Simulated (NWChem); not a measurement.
Correlation energy of trans-dichloroethylene (C$_{2}$H$_{2}$Cl$_{2}$)

```
C
C 1 1.3343
H 1 1.0918 2 123.16
H 2 1.0918 1 123.16 3 180.00
Cl 1 1.7357 3 114.86 2 180.00
Cl 2 1.7357 4 114.86 1 180.00
```
Charge 0, spin multiplicity 1.

The numbers come from NWChem runs, not from measurements. All single points use one geometry, from B3LYP/def2-SVP, a minimum by its harmonic frequencies.

Basis set: cc-pVDZ. Each correlation energy counts from its own Hartree-Fock reference.

The correlated methods keep 12 core orbitals frozen. No row is a measurement; the coupled-cluster row has its own basis-set and correlation limits.

For the correlation energy, RI-MP2 gives -536.4 mHa and MP2 gives -536.4 mHa. What do SCS-MP2, CR-CCSD[T], CR-CCSD(T) give?

SCS-MP2: -521.9 mHa; CR-CCSD[T]: -588.9 mHa; CR-CCSD(T): -588.5 mHa.
